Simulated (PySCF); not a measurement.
# CuN₂H₆ (+2): ligand-field states

Aim: compute the ligand-field states of CuN₂H₆ (+2).

Computed with PySCF 2.14.0 and routines of our own; the level stands in each step. Atoms count from 0.

## 1. The system as given

9 atoms, charge 2, states of the metal's open shell are computed; geometry from: model geometry, bond lengths from ionic radii.

## 2. Ligand-field states: state-averaged CASSCF

The job: settings as JSON, then the geometry in Å.

```
{"job": {"kind": "lf", "basis": {"metal": "x2c-TZVPall", "ligand": "x2c-SVPall"}, "nevpt": true}, "charge": 2, "metal": "Cu", "open_shell": "d9"}
Cu     0.000000     0.000000     0.000000
N      0.000000     0.000000     1.920000
H      0.942357     0.000000     2.310337
H     -0.471179     0.816105     2.310337
H     -0.471179    -0.816105     2.310337
N      0.000000     0.000000    -1.920000
H     -0.942357     0.000000    -2.310337
H      0.471179     0.816105    -2.310337
H      0.471179    -0.816105    -2.310337
```

Method: state-averaged CASSCF of the metal d shell, SC-NEVPT2 on the averaged canonical orbitals, state-interaction spin-orbit coupling.

The run is started by

```sh
$ OMP_NUM_THREADS=1 python lf_run.py task.json out
```

The driver reads the jobs from task.json and runs them one after another.

Log:

```text
basis functions 106, electrons 47, active (9e, 5o)
stage 1: DIIS on the effective Fock matrix, level shift 0.30
cycle   1  E = -1764.1346560347  dE = -1.764e+03  max|g| = 1.656e+00
cycle   2  E = -1764.3847737439  dE = -2.501e-01  max|g| = 1.525e+00
cycle   3  E = -1764.6088411248  dE = -2.241e-01  max|g| = 1.253e+00
cycle   4  E = -1764.9416725886  dE = -3.328e-01  max|g| = 1.684e-01
cycle   5  E = -1764.9505112729  dE = -8.839e-03  max|g| = 2.081e-02
cycle   6  E = -1764.9463358606  dE =  4.175e-03  max|g| = 3.499e-02
cycle   7  E = -1764.9449542374  dE =  1.382e-03  max|g| = 4.857e-02
cycle   8  E = -1764.9447313576  dE =  2.229e-04  max|g| = 4.484e-02
cycle   9  E = -1764.9461419164  dE = -1.411e-03  max|g| = 4.081e-02
cycle  10  E = -1764.9462758078  dE = -1.339e-04  max|g| = 3.880e-02
cycle  11  E = -1764.9456672704  dE =  6.085e-04  max|g| = 3.872e-02
cycle  12  E = -1764.9441628132  dE =  1.504e-03  max|g| = 3.705e-02
cycle  13  E = -1764.9411613200  dE =  3.001e-03  max|g| = 4.575e-02
cycle  14  E = -1764.9345742791  dE =  6.587e-03  max|g| = 6.252e-02
cycle  15  E = -1764.9189109373  dE =  1.566e-02  max|g| = 8.474e-02
stage 2: quasi-Newton rotations from the point of smallest gradient
cycle  17  E = -1764.9529296601  dE = -2.418e-03  max|g| = 1.284e-02
cycle  18  E = -1764.9530758802  dE = -1.462e-04  max|g| = 1.061e-02
cycle  19  E = -1764.9531119844  dE = -3.610e-05  max|g| = 3.759e-03
cycle  20  E = -1764.9531189051  dE = -6.921e-06  max|g| = 6.367e-04
cycle  21  E = -1764.9531193907  dE = -4.856e-07  max|g| = 1.742e-04
cycle  22  E = -1764.9531194392  dE = -4.849e-08  max|g| = 5.957e-05
cycle  23  E = -1764.9531194414  dE = -2.212e-09  max|g| = 1.535e-05
cycle  24  E = -1764.9531194416  dE = -1.992e-10  max|g| = 2.360e-06
converged average energy = -1764.9531194416

 mult deg   label        CASSCF/cm-1   NEVPT2/cm-1
   2   1   2A1g                0.0           0.0
   2   2   2Eg              4737.7        6958.7
   2   2   2Eg              6766.6        9270.3

spin-orbit levels / cm-1
      0.00  x2  2A1g 0.98
   6501.88  x2  2Eg 0.95 2Eg 0.05
   7610.67  x2  2Eg 0.98
   8588.47  x2  2Eg 1.00
  10380.76  x2  2Eg 0.95 2Eg 0.05
```

Run time: 2 s. Hardware: 1 thread of Intel Xeon 6975P-C, shared host; peak memory 0.26 GiB.

In short:

```
             quantity     value
spin-orbit constant ζ  802 cm⁻¹
```

Powder susceptibility:

```csv
T (K),χT (cm³ K/mol),μ(eff)
2,0.528,2.05
5,0.528,2.06
10,0.529,2.06
20,0.530,2.06
30,0.531,2.06
50,0.534,2.07
75,0.537,2.07
100,0.540,2.08
150,0.547,2.09
200,0.553,2.10
250,0.560,2.12
300,0.566,2.13
```

The fields below are evaluated on a grid from the run's orbitals.

The spin density lies nearest to Cu0 97 %.

## 3. Ligand-field states: state-averaged CASSCF (bond angle at 170°)

The job: settings as JSON, then the geometry in Å.

```
{"job": {"kind": "lf", "basis": {"metal": "x2c-TZVPall", "ligand": "x2c-SVPall"}, "nevpt": true, "reuse": true}, "charge": 2, "metal": "Cu", "open_shell": "d9"}
Cu     0.000000     0.000000     0.000000
N      0.167339     0.000000     1.912694
H     -0.737412     0.000000     2.383677
H      0.670745    -0.816105     2.260480
H      0.670745     0.816105     2.260480
N      0.167339     0.000000    -1.912694
H     -0.737412     0.000000    -2.383677
H      0.670745     0.816105    -2.260480
H      0.670745    -0.816105    -2.260480
```

With the program's defaults for keys left out, this is: state-averaged CASSCF of the metal d shell, SC-NEVPT2 on the averaged canonical orbitals, state-interaction spin-orbit coupling.

Log:

```text
basis functions 106, electrons 47, active (9e, 5o)
start from the orbitals of the previous structure
stage 1: DIIS on the effective Fock matrix, level shift 0.30
cycle   1  E = -1753.7104212890  dE = -1.754e+03  max|g| = 3.458e+00
cycle   2  E = -1763.5092899958  dE = -9.799e+00  max|g| = 1.520e+00
cycle   3  E = -1764.6341636354  dE = -1.125e+00  max|g| = 5.199e-01
cycle   4  E = -1764.8663727951  dE = -2.322e-01  max|g| = 3.467e-01
cycle   5  E = -1764.9093671396  dE = -4.299e-02  max|g| = 1.360e-01
cycle   6  E = -1764.8635865835  dE =  4.578e-02  max|g| = 9.889e-02
cycle   7  E = -1764.9231466312  dE = -5.956e-02  max|g| = 5.416e-02
cycle   8  E = -1764.9350411012  dE = -1.189e-02  max|g| = 5.237e-02
cycle   9  E = -1764.9312016674  dE =  3.839e-03  max|g| = 4.234e-02
cycle  10  E = -1764.9302830430  dE =  9.186e-04  max|g| = 5.762e-02
cycle  11  E = -1764.9344222346  dE = -4.139e-03  max|g| = 5.608e-02
cycle  12  E = -1764.9397798865  dE = -5.358e-03  max|g| = 4.229e-02
cycle  13  E = -1764.9456778846  dE = -5.898e-03  max|g| = 2.946e-02
cycle  14  E = -1764.9469559636  dE = -1.278e-03  max|g| = 2.725e-02
cycle  15  E = -1764.9369501708  dE =  1.001e-02  max|g| = 4.651e-02
stage 2: quasi-Newton rotations from the point of smallest gradient
cycle  17  E = -1764.9522759629  dE = -5.320e-03  max|g| = 6.075e-03
cycle  18  E = -1764.9525103668  dE = -2.344e-04  max|g| = 5.238e-03
cycle  19  E = -1764.9525267252  dE = -1.636e-05  max|g| = 5.803e-03
cycle  20  E = -1764.9525355397  dE = -8.814e-06  max|g| = 4.266e-04
cycle  21  E = -1764.9525356702  dE = -1.305e-07  max|g| = 1.198e-04
cycle  22  E = -1764.9525356848  dE = -1.461e-08  max|g| = 2.709e-05
cycle  23  E = -1764.9525356859  dE = -1.081e-09  max|g| = 7.281e-06
converged average energy = -1764.9525356859

 mult deg   label        CASSCF/cm-1   NEVPT2/cm-1
   2   1   2A1                 0.0           0.0
   2   1   2B1              4474.6        6542.0
   2   1   2A2              4672.9        6858.1
   2   1   2B2              6657.6        9111.1
   2   1   2A1              6676.3        9137.2

spin-orbit levels / cm-1
      0.00  x2  2A1 0.98
   6231.58  x2  2B1 0.61 2A2 0.35
   7383.72  x2  2A2 0.62 2B1 0.36
   8444.56  x2  2B2 0.51 2A1 0.49
  10235.00  x2  2A1 0.49 2B2 0.47
```

Run time: 1.5 s. Hardware: 1 thread of Intel Xeon 6975P-C, shared host; peak memory 0.25 GiB.

Key values:

| quantity | value |
| --- | --- |
| spin-orbit constant ζ | 802 cm⁻¹ |

Powder susceptibility:

```csv
T (K),χT (cm³ K/mol),μ(eff)
2,0.533,2.06
20,0.535,2.07
100,0.546,2.09
300,0.573,2.14
```

## 4. Ligand-field states: state-averaged CASSCF (bond angle at 160°)

The job: settings as JSON, then the geometry in Å.

```
{"job": {"kind": "lf", "basis": {"metal": "x2c-TZVPall", "ligand": "x2c-SVPall"}, "nevpt": true, "reuse": true}, "charge": 2, "metal": "Cu", "open_shell": "d9"}
Cu     0.000000     0.000000     0.000000
N      0.333405     0.000000     1.890831
H     -0.526855     0.000000     2.438876
H      0.865206    -0.816105     2.193419
H      0.865206     0.816105     2.193419
N      0.333405     0.000000    -1.890831
H     -0.526855     0.000000    -2.438876
H      0.865206     0.816105    -2.193419
H      0.865206    -0.816105    -2.193419
```

Method: state-averaged CASSCF of the metal d shell, SC-NEVPT2 on the averaged canonical orbitals, state-interaction spin-orbit coupling.

Log:

```text
basis functions 106, electrons 47, active (9e, 5o)
start from the orbitals of the previous structure
stage 1: DIIS on the effective Fock matrix, level shift 0.30
cycle   1  E = -1763.9787504094  dE = -1.764e+03  max|g| = 1.915e+00
cycle   2  E = -1764.8729612045  dE = -8.942e-01  max|g| = 3.026e-01
cycle   3  E = -1764.9342991351  dE = -6.134e-02  max|g| = 1.327e-01
cycle   4  E = -1764.9170823790  dE =  1.722e-02  max|g| = 7.567e-02
cycle   5  E = -1764.9136993189  dE =  3.383e-03  max|g| = 7.414e-02
cycle   6  E = -1764.9344489525  dE = -2.075e-02  max|g| = 6.076e-02
cycle   7  E = -1764.9460539333  dE = -1.160e-02  max|g| = 3.248e-02
cycle   8  E = -1764.9444005757  dE =  1.653e-03  max|g| = 3.216e-02
cycle   9  E = -1764.9411972661  dE =  3.203e-03  max|g| = 3.849e-02
cycle  10  E = -1764.9445412950  dE = -3.344e-03  max|g| = 2.708e-02
cycle  11  E = -1764.9465535974  dE = -2.012e-03  max|g| = 2.737e-02
cycle  12  E = -1764.9465093017  dE =  4.430e-05  max|g| = 2.774e-02
cycle  13  E = -1764.9470873515  dE = -5.780e-04  max|g| = 2.898e-02
cycle  14  E = -1764.9470322984  dE =  5.505e-05  max|g| = 2.791e-02
cycle  15  E = -1764.9451570526  dE =  1.875e-03  max|g| = 2.903e-02
cycle  16  E = -1764.9419563267  dE =  3.201e-03  max|g| = 3.144e-02
cycle  17  E = -1764.9392232237  dE =  2.733e-03  max|g| = 3.618e-02
cycle  18  E = -1764.9086106157  dE =  3.061e-02  max|g| = 7.589e-02
stage 2: quasi-Newton rotations from the point of smallest gradient
cycle  20  E = -1764.9505402075  dE = -5.999e-03  max|g| = 1.063e-02
cycle  21  E = -1764.9508573483  dE = -3.171e-04  max|g| = 9.187e-03
cycle  22  E = -1764.9508809887  dE = -2.364e-05  max|g| = 6.270e-03
cycle  23  E = -1764.9508941690  dE = -1.318e-05  max|g| = 2.247e-04
cycle  24  E = -1764.9508942686  dE = -9.966e-08  max|g| = 7.746e-05
cycle  25  E = -1764.9508942801  dE = -1.147e-08  max|g| = 2.328e-05
cycle  26  E = -1764.9508942809  dE = -7.988e-10  max|g| = 5.926e-06
converged average energy = -1764.9508942809

 mult deg   label        CASSCF/cm-1   NEVPT2/cm-1
   2   1   2A1                 0.0           0.0
   2   1   2B1              3725.5        5356.6
   2   1   2A2              4459.6        6530.5
   2   1   2B2              6359.7        8678.8
   2   1   2A1              6394.7        8727.5

spin-orbit levels / cm-1
      0.00  x2  2A1 0.98
   5285.03  x2  2B1 0.83 2A2 0.14
   6875.69  x2  2A2 0.83 2B1 0.14
   8039.64  x2  2B2 0.51 2A1 0.49
   9819.72  x2  2A1 0.49 2B2 0.47
```

Run time: 1.5 s. Hardware: 1 thread of Intel Xeon 6975P-C, shared host; peak memory 0.25 GiB.

In short:

| quantity | value |
| --- | --- |
| spin-orbit constant ζ | 801 cm⁻¹ |

Powder susceptibility:

```
T (K)  χT (cm³ K/mol)  μ(eff)
    2           0.552    2.10
   20           0.555    2.11
  100           0.567    2.13
  300           0.598    2.19
```

(Continued in part 2 of 2.)
